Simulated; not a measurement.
# An O vacancy in wurtzite ZnO, 95 atoms, charge 0

How high is the barrier for this jump? The start is relaxed, a band joins it to the far end, and PBEsol and HSE06 are the levels used.

Program: an electronic-structure code, PAW, plane waves. These are calculated values, not measurements.

### 1 The system as built

95 atoms (48 Zn, 47 O); a = 9.690 Å, b = 11.189 Å, c = 10.429 Å, α = 90.00°, β = 90.00°, γ = 90.00°. All atoms were shaken off their sites by about 0.02 Å along each axis. Defect site 1: (0.500, 0.583, 0.439).

The runs, in order: (2) PBEsol relaxation at the single k point (¼, ¼, ¼), on 1 × NVIDIA GB200 with 8 threads of Arm Neoverse-V2; (3) HSE06 single point at the single k point (¼, ¼, ¼), on 1 × NVIDIA GB200 with 8 threads of Arm Neoverse-V2; (4) PBEsol band at the single k point (¼, ¼, ¼), on 1 × NVIDIA GB200 with 8 threads of Arm Neoverse-V2; (5) HSE06 single point at the single k point (¼, ¼, ¼), on 1 × NVIDIA GB200 with 8 threads of Arm Neoverse-V2.

### 2 Relaxing the atoms with PBEsol

in.yaml

```yaml
crystal:
  lattice:
    - [9.689772, 0.000000, 0.000000]
    - [0.000000, 11.188785, 0.000000]
    - [0.000000, 0.000000, 10.429038]
  atoms:
    - { symbol: Zn, position: [0.163506, 0.083885, 0.252711] }
    - { symbol: Zn, position: [0.164096, 0.082785, 0.749212] }
    - { symbol: Zn, position: [0.001215, 0.330434, 0.247731] }
    - { symbol: Zn, position: [0.998404, 0.332769, 0.751555] }
    - { symbol: Zn, position: [0.501855, 0.081902, 0.249990] }
    - { symbol: Zn, position: [0.500433, 0.084219, 0.748003] }
    - { symbol: Zn, position: [0.332073, 0.329519, 0.251096] }
    - { symbol: Zn, position: [0.336732, 0.334844, 0.752357] }
    - { symbol: Zn, position: [0.164545, 0.581172, 0.251224] }
    - { symbol: Zn, position: [0.166634, 0.583234, 0.749466] }
    - { symbol: Zn, position: [0.001788, 0.832979, 0.249460] }
    - { symbol: Zn, position: [0.998389, 0.832373, 0.750199] }
    - { symbol: Zn, position: [0.834703, 0.082032, 0.247967] }
    - { symbol: Zn, position: [0.832924, 0.084570, 0.751161] }
    - { symbol: Zn, position: [0.663507, 0.334492, 0.250415] }
    - { symbol: Zn, position: [0.666530, 0.331201, 0.746592] }
    - { symbol: Zn, position: [0.500878, 0.582673, 0.248151] }
    - { symbol: Zn, position: [0.501139, 0.584044, 0.749154] }
    - { symbol: Zn, position: [0.332838, 0.832565, 0.250729] }
    - { symbol: Zn, position: [0.334592, 0.833798, 0.747032] }
    - { symbol: Zn, position: [0.831312, 0.581864, 0.250904] }
    - { symbol: Zn, position: [0.833453, 0.584506, 0.747295] }
    - { symbol: Zn, position: [0.666034, 0.835615, 0.249567] }
    - { symbol: Zn, position: [0.666804, 0.832974, 0.750396] }
    - { symbol: Zn, position: [0.000368, 0.169929, 0.499914] }
    - { symbol: Zn, position: [0.998635, 0.164503, 0.997890] }
    - { symbol: Zn, position: [0.334424, 0.170072, 0.496327] }
    - { symbol: Zn, position: [0.336283, 0.170511, 0.998477] }
    - { symbol: Zn, position: [0.163903, 0.417591, 0.501513] }
    - { symbol: Zn, position: [0.170196, 0.417487, 0.000346] }
    - { symbol: Zn, position: [0.000935, 0.668345, 0.500140] }
    - { symbol: Zn, position: [0.003280, 0.666775, 0.998970] }
    - { symbol: Zn, position: [0.670602, 0.163476, 0.500716] }
    - { symbol: Zn, position: [0.663969, 0.164396, 0.999144] }
    - { symbol: Zn, position: [0.495581, 0.415539, 0.501517] }
    - { symbol: Zn, position: [0.500152, 0.416590, 0.999346] }
    - { symbol: Zn, position: [0.335230, 0.667428, 0.497319] }
    - { symbol: Zn, position: [0.334023, 0.665866, 0.000794] }
    - { symbol: Zn, position: [0.165618, 0.917242, 0.498868] }
    - { symbol: Zn, position: [0.168511, 0.912897, 0.999725] }
    - { symbol: Zn, position: [0.833138, 0.416361, 0.500529] }
    - { symbol: Zn, position: [0.834924, 0.417295, 0.997891] }
    - { symbol: Zn, position: [0.666980, 0.667909, 0.501484] }
    - { symbol: Zn, position: [0.666055, 0.665236, 0.999255] }
    - { symbol: Zn, position: [0.499430, 0.917781, 0.502215] }
    - { symbol: Zn, position: [0.498682, 0.918554, 0.998051] }
    - { symbol: Zn, position: [0.834198, 0.918307, 0.499609] }
    - { symbol: Zn, position: [0.836429, 0.918177, 0.996698] }
    - { symbol: O, position: [0.999708, 0.167033, 0.187414] }
    - { symbol: O, position: [0.999688, 0.167687, 0.688360] }
    - { symbol: O, position: [0.333863, 0.168813, 0.185086] }
    - { symbol: O, position: [0.333910, 0.170708, 0.689592] }
    - { symbol: O, position: [0.166892, 0.415985, 0.190068] }
    - { symbol: O, position: [0.167050, 0.418776, 0.687393] }
    - { symbol: O, position: [0.000404, 0.665315, 0.192115] }
    - { symbol: O, position: [0.999911, 0.669794, 0.685356] }
    - { symbol: O, position: [0.667792, 0.164454, 0.185757] }
    - { symbol: O, position: [0.669788, 0.165156, 0.691023] }
    - { symbol: O, position: [0.501727, 0.415564, 0.189836] }
    - { symbol: O, position: [0.498790, 0.416668, 0.689163] }
    - { symbol: O, position: [0.330602, 0.666185, 0.186868] }
    - { symbol: O, position: [0.334987, 0.666786, 0.684274] }
    - { symbol: O, position: [0.171290, 0.917840, 0.190082] }
    - { symbol: O, position: [0.165591, 0.916815, 0.687708] }
    - { symbol: O, position: [0.831735, 0.416821, 0.189608] }
    - { symbol: O, position: [0.835225, 0.412230, 0.689819] }
    - { symbol: O, position: [0.664975, 0.664045, 0.192379] }
    - { symbol: O, position: [0.665509, 0.665074, 0.687177] }
    - { symbol: O, position: [0.502869, 0.916533, 0.193225] }
    - { symbol: O, position: [0.499520, 0.916489, 0.688082] }
    - { symbol: O, position: [0.831655, 0.914541, 0.186010] }
    - { symbol: O, position: [0.832617, 0.916076, 0.689182] }
    - { symbol: O, position: [0.165256, 0.083457, 0.439557] }
    - { symbol: O, position: [0.169823, 0.085913, 0.937521] }
    - { symbol: O, position: [0.997373, 0.334160, 0.440778] }
    - { symbol: O, position: [0.999833, 0.333315, 0.937267] }
    - { symbol: O, position: [0.500550, 0.083506, 0.438878] }
    - { symbol: O, position: [0.498337, 0.082608, 0.939829] }
    - { symbol: O, position: [0.331582, 0.334755, 0.441298] }
    - { symbol: O, position: [0.332150, 0.332096, 0.936195] }
    - { symbol: O, position: [0.170611, 0.584489, 0.438558] }
    - { symbol: O, position: [0.168573, 0.584217, 0.939403] }
    - { symbol: O, position: [0.996994, 0.835319, 0.438667] }
    - { symbol: O, position: [0.000656, 0.834608, 0.936168] }
    - { symbol: O, position: [0.834030, 0.084118, 0.439340] }
    - { symbol: O, position: [0.833450, 0.085779, 0.939735] }
    - { symbol: O, position: [0.665232, 0.331290, 0.439787] }
    - { symbol: O, position: [0.668718, 0.333761, 0.939161] }
    - { symbol: O, position: [0.497034, 0.583134, 0.938711] }
    - { symbol: O, position: [0.333101, 0.833026, 0.439176] }
    - { symbol: O, position: [0.335265, 0.833430, 0.935877] }
    - { symbol: O, position: [0.833151, 0.583136, 0.440529] }
    - { symbol: O, position: [0.834385, 0.582830, 0.939639] }
    - { symbol: O, position: [0.668841, 0.831275, 0.442988] }
    - { symbol: O, position: [0.667863, 0.834951, 0.937287] }
  symmetry: { detect: false }
kpoints:
  mp_grid: { grid: [1, 1, 1], shift: [0.25, 0.25, 0.25] }
hamiltonian:
  xc: pbesol
scf:
  occupations: { method: fermi_dirac, width: 0.01 }
relax:
  f_tol: 0.03
  max_steps: 80
  escape_saddle: false
  adjacent_minimum: "off"
output:
  forces: true
  eigenvalues: true
  populations: true
```

Started as:

```sh
$ dft run in.yaml --threads 8 --pin off --max-ram 118750MiB --runs-dir r --events-out ev --progress --plain --backend cuda --devices 0, --max-vram 170GiB
```

The runs that follow: HSE06 on the final geometry; Nudged elastic band for the jump; HSE06 on the same atoms.

Q: Predict the outcome of this session. Wanted: for each run, top filled to lowest empty.

**Answer**, as computed:

| level | time | top filled to lowest empty (eV) |
| --- | --- | --- |
| PBEsol, relaxation | 4.8 s (GPU) | 1.75 |
| HSE06 | 37 s (GPU) | 3.01 |
| HSE06, at the band's top | 40 s (GPU) | 1.42 |

```
                   quantity                             value
                 relaxation  5 recorded steps, 0.89 eV gained
              largest shift                     0.27 Å (Zn17)
barrier forwards, backwards                     2.44, 2.44 eV
                       jump                       O by 3.06 Å
            band iterations                                17
    top less start by HSE06                           2.99 eV
```

**What this shows.** Relaxation gains 0.89 eV, with shifts up to 0.27 Å (Zn17). The PBEsol barrier is 2.44 eV forwards and 2.44 eV back, about 95 times kT at 300 K. The cell's size and k points aren't converged for it. The top is a first-order saddle. On the same two geometries HSE06 gives 2.99 eV. At the same k points, PBEsol gives a spacing 1.26 eV smaller than the 3.01 eV of HSE06. In a defect cell this spacing can involve defect levels, so it need not be the gap.
